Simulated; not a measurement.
# TiNi: the cost of one run

Computed with an electronic-structure code (DFT, LDA, PAW with the program's default frozen-core files, scalar-relativistic, unless a step's input says otherwise).

## 1. The structure to begin with

The structure is tetragonal, space group P4/mmm (No. 123). Conventional cell: a = 2.736 Å, b = 2.736 Å, c = 3.581 Å, α = 90.00°, β = 90.00°, γ = 90.00°. Ti (site symmetry 4/mmm) has 8 Ni at 2.64 Å and 4 Ti at 2.74 Å as nearest neighbours. Ni (site symmetry 4/mmm) is surrounded by 8 Ti at 2.64 Å and 4 Ni at 2.74 Å.

Coordinates:

```cif
data_structure
_symmetry_space_group_name_H-M 'P 1'
_symmetry_Int_Tables_number 1
_cell_length_a 2.7358
_cell_length_b 2.7358
_cell_length_c 3.5814
_cell_angle_alpha 90.000
_cell_angle_beta 90.000
_cell_angle_gamma 90.000
_cell_volume 26.81
loop_
_atom_site_label
_atom_site_type_symbol
_atom_site_fract_x
_atom_site_fract_y
_atom_site_fract_z
_atom_site_occupancy
Ti1 Ti 0.50000 0.50000 0.50000 1
Ni1 Ni 0.00000 0.00000 0.00000 1
```

Atoms are numbered in the order of the input: Ti1, Ni2.

## 2. Free moments from the typed start, PAW

Contents of input.yaml:

```yaml
crystal:
  lattice:
    - [2.735803, 0.0, 0.0]
    - [0.0, 2.735803, 0.0]
    - [0.0, 0.0, 3.58141]
  atoms:
    - { symbol: Ti, position: [0.5, 0.5, 0.5], spin: 1.0 }
    - { symbol: Ni, position: [0.0, 0.0, 0.0], spin: 1.5 }
magnetization:
  spin_polarized: true
kpoints:
  mp_grid: { grid: [12, 12, 9] }
scf:
  occupations: { method: fermi_dirac, width: 0.08 }
  lower_state_search: "off"
hamiltonian:
  xc: lda
  pseudopotentials: { kind: paw }
output:
  forces: true
  stress: true
  eigenvalues: true
  populations: true
  dos: { projected: true, de: 0.1, e_range: [-8, 5] }
  write_density: true
  write_potential: true
  elf: true
  volumetric_format: npy
```

Started as:

```console
dft run input.yaml --threads 1 --pin off --max-ram 3072MiB --backend cpu --events-out ev --progress --plain --runs-dir out
```

What time and memory should one allow on 1 thread of Arm Neoverse V1, shared host?

About 23 s, with a peak of 0.39 GiB.
